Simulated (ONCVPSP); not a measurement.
# Probing ONCVPSP with odd inputs (Au, ONCV)

A potential is built and tested first. Its input is then changed in one place at a time, on purpose and often against sense, to learn how the program reacts.

Method: ONCVPSP 4.0.1, PBE, scalar-relativistic.

9 further runs of the same task are left out: 6 that didn't finish, 3 set aside as unsound or not needed.

### Step 1. Starting point

The settings as typed:

```
element                 : gold (Au, Z = 79)
type                    : optimised norm-conserving Vanderbilt (ONCV)
frozen core             : [Kr] 4d10 4f14
valence charge          : 19
reference configuration : 5s2 5p6 5d10 6p1
partial waves           : 5s: rc 0.90 bohr, ncon 4, nbas 9, qcut 6.6 1/bohr, 1 projector; 5p+6p: rc 1.60 bohr, ncon 3, nbas 7, qcut 7.8 1/bohr, 2 projectors; 5d: rc 1.95 bohr, ncon 4, nbas 9, qcut 8.1 1/bohr, 3 projectors, debl 3.1 Ha
local potential         : polynomial inside 0.75 bohr (lpopt 5, dvloc0 1 Ha)
core correction         : Teter function, fcfact 2.75, rcfact 1.25
```

The outer shells as boxes (Hund's rule for the drawing; the calculation is spin-unpolarised):

```
[Kr] core
4d [↑↓][↑↓][↑↓][↑↓][↑↓]
4f [↑↓][↑↓][↑↓][↑↓][↑↓][↑↓][↑↓]
5s [↑↓]
5p [↑↓][↑↓][↑↓]
5d [↑↓][↑↓][↑↓][↑↓][↑↓]
6p [↑ ][  ][  ]
```

An earlier all-electron run gives the scale for the radii.

All-electron outer shells of the reference configuration (PBE, scalar-relativistic, ld1.x):

| shell | level (eV) | outermost node (bohr) | outermost maximum (bohr) |
| --- | --- | --- | --- |
| 5s | -110.56 | 0.48 | 0.84 |
| 4f | -83.28 | – | 0.37 |
| 5p | -62.00 | 0.52 | 0.96 |
| 5d | -9.00 | 0.56 | 1.21 |
| 6s | -7.34 | 1.11 | 2.27 |
| 6p | -1.82 | 1.32 | 3.38 |

### Step 2. The input that generates

Contents of Au.dat:

```
# ATOM AND REFERENCE CONFIGURATION
# atsym  z   nc   nv     iexc    psfile
  Au 79.00   10    4        4      upf
#
#   n    l    f
    1    0    2.00
    2    0    2.00
    2    1    6.00
    3    0    2.00
    3    1    6.00
    3    2   10.00
    4    0    2.00
    4    1    6.00
    4    2   10.00
    4    3   14.00
    5    0    2.00
    5    1    6.00
    5    2   10.00
    6    1    1.00
#
# PSEUDOPOTENTIAL AND OPTIMIZATION
# lmax
    2
#
#   l,   rc,      ep,       ncon, nbas, qcut
    0    0.90    0.00    4    9    6.60
    1    1.60    0.00    3    7    7.80
    2    1.95    0.00    4    9    8.10
#
# LOCAL POTENTIAL
# lloc, lpopt,  rc(5),   dvloc0
    4    5    0.75    1.00
#
# VANDERBILT-KLEINMAN-BYLANDER PROJECTORs
# l, nproj, debl
    0    1    0.60
    1    2    2.80
    2    3    3.10
#
# MODEL CORE CHARGE
# icmod, fcfact, rcfact
    3    2.75    1.25
#
# LOG DERIVATIVE ANALYSIS
# epsh1, epsh2, depsh
   -6.00    5.00    0.04
#
# OUTPUT GRID
# rlmax, drl
    6.00    0.01
#
# TEST CONFIGURATIONS
# ncnf
    4
# nvcnf
#   n    l    f
    5
    5    0    2.00
    5    1    6.00
    5    2   10.00
    6    1    0.00
    6    0    1.00
#
    4
    5    0    2.00
    5    1    6.00
    5    2   10.00
    6    1    0.00
#
    4
    5    0    2.00
    5    1    6.00
    5    2    9.00
    6    1    0.00
#
    4
    5    0    2.00
    5    1    6.00
    5    2    8.00
    6    1    0.00
#
```

The run is started by

```sh
$ oncvpsp.x < Au.dat > Au.out
```

The output, Au.out (without the consistency checks and plot data):

```text
ONCVPSP  (Optimized Norm-Conservinng Vanderbilt PSeudopotential)
scalar-relativistic version 4.0.1

#   n    l    f        energy (Ha)
    1    0    2.00    -2.9690061E+03
    2    0    2.00    -5.2390088E+02
    2    1    6.00    -4.5284625E+02
    3    0    2.00    -1.2371404E+02
    3    1    6.00    -1.0310890E+02
    3    2   10.00    -8.1122255E+01
    4    0    2.00    -2.6914484E+01
    4    1    6.00    -2.0159566E+01
    4    2   10.00    -1.2055909E+01
    4    3   14.00    -3.0606211E+00
    5    0    2.00    -4.0631308E+00
    5    1    6.00    -2.2786328E+00
    5    2   10.00    -3.3091470E-01
    6    1    1.00    -6.6891837E-02

Reference configufation results
  iterations    29
  all-electron total energy (Ha)   -1.90116776D+04

Begin loop to  construct optimized pseudo wave functions
and semi-local pseudopoentials for all angular momenta

Calculating optimized projector #   1

 for l=   0

    Fraction of norm inside rc  0.487784
    Optimizing pswf for qcut=   6.59 a_B^-1,  ecut=  21.69 Ha
    Residual kinetic energy error=  6.57D-02 Ha

    Energy error per electron        Cutoff
         Ha          eV             Ha
         0.01000     0.27211       80.49
         0.00100     0.02721      260.29
         0.00010     0.00272      302.28
         0.00001     0.00027      390.33

Calculating optimized projector #   1

 for l=   1

    Fraction of norm inside rc  0.914596
    Optimizing pswf for qcut=   7.81 a_B^-1,  ecut=  30.49 Ha
    Residual kinetic energy error=  2.63D-06 Ha

    Energy error per electron        Cutoff
         Ha          eV             Ha
         0.01000     0.27211       11.95
         0.00100     0.02721       14.75
         0.00010     0.00272       17.89
         0.00001     0.00027       26.99

Calculating optimized projector #   2

 for l=   1

    Fraction of norm inside rc  0.019210
    Optimizing pswf for qcut=   7.81 a_B^-1,  ecut=  30.49 Ha
    Residual kinetic energy error=  9.14D-07 Ha

    Energy error per electron        Cutoff
         Ha          eV             Ha
         0.01000     0.27211        7.87
         0.00100     0.02721       11.33
         0.00010     0.00272       14.50
         0.00001     0.00027       24.95

   Wellstate for l =  2  n =  7
     eigenvalue =   2.7691
     asymptotic potential =   3.2691
     half-point radius =  3.3506

   Wellstate for l =  2  n =  8
     eigenvalue =   5.8691
     asymptotic potential =   6.3691
     half-point radius =  3.1615

Calculating optimized projector #   1

 for l=   2

    Fraction of norm inside rc  0.757088
    Optimizing pswf for qcut=   8.10 a_B^-1,  ecut=  32.84 Ha
    Residual kinetic energy error=  8.28D-08 Ha

    Energy error per electron        Cutoff
         Ha          eV             Ha
         0.01000     0.27211       15.97
         0.00100     0.02721       20.65
         0.00010     0.00272       24.54
         0.00001     0.00027       27.68

Calculating optimized projector #   2

 for l=   2

    Fraction of norm inside rc  0.165614
    Optimizing pswf for qcut=   8.10 a_B^-1,  ecut=  32.84 Ha
    Residual kinetic energy error=  2.58D-07 Ha

    Energy error per electron        Cutoff
         Ha          eV             Ha
         0.01000     0.27211       16.87
         0.00100     0.02721       21.47
         0.00010     0.00272       25.06
         0.00001     0.00027       28.32

Calculating optimized projector #   3

 for l=   2

    Fraction of norm inside rc  0.150832
    Optimizing pswf for qcut=   8.10 a_B^-1,  ecut=  32.84 Ha
    Residual kinetic energy error=  5.03D-06 Ha

    Energy error per electron        Cutoff
         Ha          eV             Ha
         0.01000     0.27211       19.65
         0.00100     0.02721       24.57
         0.00010     0.00272       27.46
         0.00001     0.00027       30.88

Construct Vanderbilt / Kleinmman-Bylander projectors

B matrix Hermiticity error, ll=   1
   1   2    1.9214E-04

  Orthonormal projector coefficients  1.9876E+01  1.5848E+00

B matrix Hermiticity error, ll=   2
   1   2   -3.8594E-04
   1   3    5.8669E-04
   2   3    3.4065E-04

  Orthonormal projector coefficients  1.7111E+01  2.4197E+00  1.8018E-01

Model core correction analysis
  based on d2Exc/dn_idn_j

d2excae - all-electron derivatives

   -2.995396D-02   -2.556250D-02   -1.263229D-02   -6.107976D-04
   -2.556256D-02   -2.484371D-02   -1.560167D-02   -6.632942D-04
   -1.263236D-02   -1.560170D-02   -1.738522D-02   -4.012199D-03
   -6.107979D-04   -6.632136D-04   -4.010307D-03   -2.757132D-02

d2excps - pseudofunction derivatives with no core correction

   -4.349160D-02   -3.509091D-02   -1.614861D-02   -9.204598D-04
   -3.509153D-02   -3.097585D-02   -1.723286D-02   -9.080238D-04
   -1.614914D-02   -1.723297D-02   -1.811883D-02   -4.072783D-03
   -9.204937D-04   -9.079619D-04   -4.070890D-03   -2.758590D-02

rms 2nd derivative error    5.204410E-03

rmatch, rhocmatch    0.7870   20.6792

Teter function model core charge with specified parameters

d2excps - pseudofunction derivatives with core correction

   -3.597680D-02   -2.918316D-02   -1.458257D-02   -7.114869D-04
   -2.918359D-02   -2.611733D-02   -1.616559D-02   -7.262651D-04
   -1.458285D-02   -1.616563D-02   -1.788215D-02   -4.031815D-03
   -7.115009D-04   -7.261862D-04   -4.029923D-03   -2.757905D-02

rms 2nd derivative error    2.130694E-03

Pseudoatom total energy -137.093153

Diagnostic tests using Vanderbilt-Kleinman-Bylander pseudopotentials
  1 or more projectors used as specified by nproj input data

   l    rcore       rmatch      e in        delta e   norm test  slope test

   0   0.9031017   0.9305218  -4.0631308  -0.0001175   0.9999967   1.0001116

   1   1.6037727   1.6524667  -2.2786328   0.0000096   1.0002031   1.0002108
   1   1.6037727   1.6524667  -0.0668918   0.0000032   1.0000721   1.0000582

   2   1.9537823   2.0131034  -0.3309147   0.0000060   1.0001080   1.0001309
   2   1.9537823   2.0131034   2.7690853   0.0000679   1.0002678   1.0002678
   2   1.9537823   2.0131034   5.8690853   0.0000721   1.0005176   1.0005176

 Testing for bound ghosts
   n   l    E NL Schr. Eq   E Basis Diag.   E Cutoff

       0                      -18.765391    320.20  WARNING - GHOST(-)
   1   0       -4.063248       -4.061962    320.20

   2   1       -2.278623       -2.278627     87.13
   3   1       -0.066889        0.082760     87.13

   3   2       -0.330909       -0.330308    145.31

 Testing for highly-localized positive-energy ghosts
       l    <radius>/rc     E Basis Diag.   E Cutoff

       1        0.265620        2.223064     87.13  WARNING - GHOST(+)

Test configuration 0

   n   l     f        eae           eps        diff
   1   0  2.0000-2969.00612723
   2   0  2.0000 -523.90087596
   2   1  6.0000 -452.84625025
   3   0  2.0000 -123.71403591
   3   1  6.0000 -103.10890249
   3   2 10.0000  -81.12225513
   4   0  2.0000  -26.91448357
   4   1  6.0000  -20.15956623
   4   2 10.0000  -12.05590943
   4   3 14.0000   -3.06062111
   5   0  2.0000   -4.06313082   -4.06324837   -1.18D-04
   5   1  6.0000   -2.27863279   -2.27862317    9.61D-06
   5   2 10.0000   -0.33091470   -0.33090869    6.02D-06
   6   1  1.0000   -0.06689184   -0.06688867    3.17D-06

    Total energies and differences
      AE_ref= -1.90116776D+04  AE_tst= -1.90116776D+04  dif=  0.00D+00
      PS_ref= -1.37093153D+02  PS_tst= -1.37093153D+02  dif=  1.19D-12
      PSP excitation error= -1.19D-12

Test configuration 1

psatom: WARNING lschvkbb convergence error n,l,iter=   2   0   2
ea(ii),et,emin,emax -4.855021E-01 -5.340523E-01 -5.340523E-01 -5.340523E-01
run_config: WARNING for fully non-local PS atom, stg. 2
 WARNING no output for configuration 2

Test configuration 2

   n   l     f        eae           eps        diff
   1   0  2.0000-2969.23845579
   2   0  2.0000 -524.13205489
   2   1  6.0000 -453.07748944
   3   0  2.0000 -123.94533868
   3   1  6.0000 -103.34021348
   3   2 10.0000  -81.35347159
   4   0  2.0000  -27.14592613
   4   1  6.0000  -20.39101133
   4   2 10.0000  -12.28732625
   4   3 14.0000   -3.29206627
   5   0  2.0000   -4.29519845   -4.29550141   -3.03D-04
   5   1  6.0000   -2.51159431   -2.51171363   -1.19D-04
   5   2 10.0000   -0.56330305   -0.56328014    2.29D-05

    Total energies and differences
      AE_ref= -1.90116776D+04  AE_tst= -1.90115247D+04  dif=  1.53D-01
      PS_ref= -1.37093153D+02  PS_tst= -1.36940209D+02  dif=  1.53D-01
      PSP excitation error= -6.43D-05

Test configuration 3

   n   l     f        eae           eps        diff
   1   0  2.0000-2969.72618425
   2   0  2.0000 -524.62115712
   2   1  6.0000 -453.56656093
   3   0  2.0000 -124.43344283
   3   1  6.0000 -103.82830940
   3   2 10.0000  -81.84179869
   4   0  2.0000  -27.63340372
   4   1  6.0000  -20.87845512
   4   2 10.0000  -12.77477372
   4   3 14.0000   -3.77917787
   5   0  2.0000   -4.77767282   -4.77788104   -2.08D-04
   5   1  6.0000   -2.98759060   -2.98776968   -1.79D-04
   5   2  9.0000   -1.00452237   -1.00452720   -4.83D-06

    Total energies and differences
      AE_ref= -1.90116776D+04  AE_tst= -1.90107453D+04  dif=  9.32D-01
      PS_ref= -1.37093153D+02  PS_tst= -1.36160714D+02  dif=  9.32D-01
      PSP excitation error= -1.62D-04

Test configuration 4

psatom: WARNING lschvkbb convergence error n,l,iter=   3   1   3
ea(ii),et,emin,emax -6.688867E-02 -7.357753E-02 -7.357753E-02 -7.357753E-02
run_config: WARNING for fully non-local PS atom, stg. 1
 WARNING no output for configuration 5
```

It took 5.7 s on 1 thread, shared host.

All-electron and pseudo partial waves u(r) = r·R(r), from the program's wave files:

| r (bohr) | 5s AE | 5s PS |
| --- | --- | --- |
| 0.098 | 0.2458 | 0.0362 |
| 0.195 | 0.1117 | 0.1081 |
| 0.292 | -0.6380 | 0.2170 |
| 0.390 | -0.5282 | 0.3891 |
| 0.488 | 0.0606 | 0.6046 |
| 0.585 | 0.6407 | 0.8220 |
| 0.682 | 1.0305 | 1.0470 |
| 0.780 | 1.2156 | 1.2129 |
| 0.878 | 1.2422 | 1.2422 |
| 0.975 | 1.1691 | 1.1691 |
| 1.072 | 1.0439 | 1.0440 |
| 1.170 | 0.8977 | 0.8977 |
| 1.268 | 0.7519 | 0.7519 |
| 1.365 | 0.6190 | 0.6190 |
| 1.463 | 0.5014 | 0.5014 |
| 1.560 | 0.4025 | 0.4025 |
| 1.658 | 0.3196 | 0.3196 |
| 1.755 | 0.2526 | 0.2526 |
| 1.852 | 0.1986 | 0.1986 |
| 1.950 | 0.1551 | 0.1551 |
| 2.047 | 0.1209 | 0.1209 |
| 2.145 | 0.0938 | 0.0938 |
| 2.242 | 0.0727 | 0.0727 |
| 2.340 | 0.0561 | 0.0561 |
| 2.438 | 0.0432 | 0.0432 |
| 2.535 | 0.0333 | 0.0333 |

Densities times 4π (e/bohr³); a dash where the program caps the true core:

| r (bohr) | pseudo valence | true core | model core |
| --- | --- | --- | --- |
| 0.098 | 0.8606 | – | 55.11 |
| 0.292 | 5.846 | – | 42.94 |
| 0.488 | 13.88 | – | 25.61 |
| 0.682 | 19.73 | 53.21 | 11.47 |
| 0.878 | 19.02 | 9.346 | 3.575 |
| 1.072 | 13.59 | 1.897 | 0.7015 |
| 1.268 | 8.306 | 0.4287 | 0.05874 |
| 1.463 | 4.72 | 0.1068 | 6.473e-05 |
| 1.658 | 2.649 | 0.02835 | 0.001173 |
| 1.852 | 1.527 | 0.007908 | 0.0001638 |
| 2.047 | 0.9064 | 0.002273 | 2.661e-05 |
| 2.242 | 0.5552 | 0.0006713 | 3.899e-05 |
| 2.438 | 0.3497 | 0.0002018 | 2.963e-07 |

### Step 3. The configuration tests of the same run

2 tests gave no usable energy difference (5s2 5p6 5d10 6s1 6p0; 5s2 5p6 5d8 6p0).

Excitation and ionisation energies from 5s2 5p6 5d10 6p1, with the error of the potential.

| valence configuration | charge | ΔE all-electron (eV) | error AE − PS (meV) |
| --- | --- | --- | --- |
| 5s2 5p6 5d10 6p0 | +1 | 4.160 | -1.7 |
| 5s2 5p6 5d9 6p0 | +2 | 25.369 | -4.4 |

### Step 4. Scattering by logarithmic derivatives

Taken from the files of the generation run. The phase is arctan(r·R′/R) of the radial function R, unwrapped, with energies in Ha. A pole is an energy at which the radial function vanishes at the test radius. The pseudo phase is shifted by a multiple of π to meet the all-electron one at the reference energy. Levels narrower than the energy grid can be missing from the poles. The last column is the largest difference on the grid between −0.5 and +0.5 Ha.

```tsv
channel	radius (bohr)	reference (Ha)	poles AE	poles PS	window around the reference with phases within 0.05 rad (Ha)	largest difference near zero (rad)
s	0.91	-4.06	none	4.69	the whole range	0.010
p	1.62	-0.07	-1.63	-1.63, 2.24	below 1.8	0.000
d	1.98	-0.33	0.30	0.30	the whole range	0.000
```

Phases (rad) along the scan:

| E (Ha) | s AE | s PS | d AE | d PS |
| --- | --- | --- | --- | --- |
| -5.96 | -0.444 | -0.452 | 1.395 | 1.395 |
| -5.40 | -0.645 | -0.649 | 1.384 | 1.384 |
| -4.84 | -0.810 | -0.811 | 1.370 | 1.370 |
| -4.28 | -0.941 | -0.941 | 1.353 | 1.353 |
| -3.72 | -1.044 | -1.044 | 1.331 | 1.331 |
| -3.16 | -1.127 | -1.127 | 1.301 | 1.301 |
| -2.60 | -1.193 | -1.194 | 1.256 | 1.256 |
| -2.04 | -1.247 | -1.250 | 1.180 | 1.180 |
| -1.48 | -1.293 | -1.297 | 1.014 | 1.014 |
| -0.92 | -1.331 | -1.337 | 0.366 | 0.366 |
| -0.36 | -1.364 | -1.371 | -1.139 | -1.139 |
| 0.20 | -1.392 | -1.401 | -1.534 | -1.534 |
| 0.76 | -1.417 | -1.428 | -1.699 | -1.699 |
| 1.32 | -1.440 | -1.453 | -1.850 | -1.850 |
| 1.88 | -1.459 | -1.475 | -2.109 | -2.109 |
| 2.44 | -1.477 | -1.496 | -2.866 | -2.866 |
| 3.00 | -1.494 | -1.516 | -3.974 | -3.974 |
| 3.56 | -1.509 | -1.534 | -4.355 | -4.355 |
| 4.12 | -1.523 | -1.552 | -4.503 | -4.503 |
| 4.68 | -1.536 | -1.571 | -4.583 | -4.583 |

### Step 5. Plane-wave cutoff and ghosts

Read off the output, the cutoffs (Ha) at which the residual kinetic energy of the hardest occupied pseudo-wave falls to 1 and 0.1 mHa per electron: 260 Ha and 302 Ha.

The program's own ghost test: GHOST(-) flagged for s at -510.6 eV; GHOST(+) flagged for p at 60.5 eV.

Cutoff (Ha) at which the first wave of each channel reaches a given error (Ha per electron):

| error | s | p | d |
| --- | --- | --- | --- |
| 1.0e-02 | 80.5 | 12.0 | 16.0 |
| 3.2e-03 | 169.8 | 13.4 | 18.4 |
| 1.0e-03 | 260.3 | 14.7 | 20.7 |
| 3.2e-04 | 284.0 | 16.2 | 22.7 |
| 1.0e-04 | 302.3 | 17.9 | 24.5 |
| 3.2e-05 | 322.3 | 24.5 | 26.1 |
| 1.0e-05 | 390.3 | 27.0 | 27.7 |

[end of part 1 of 2]
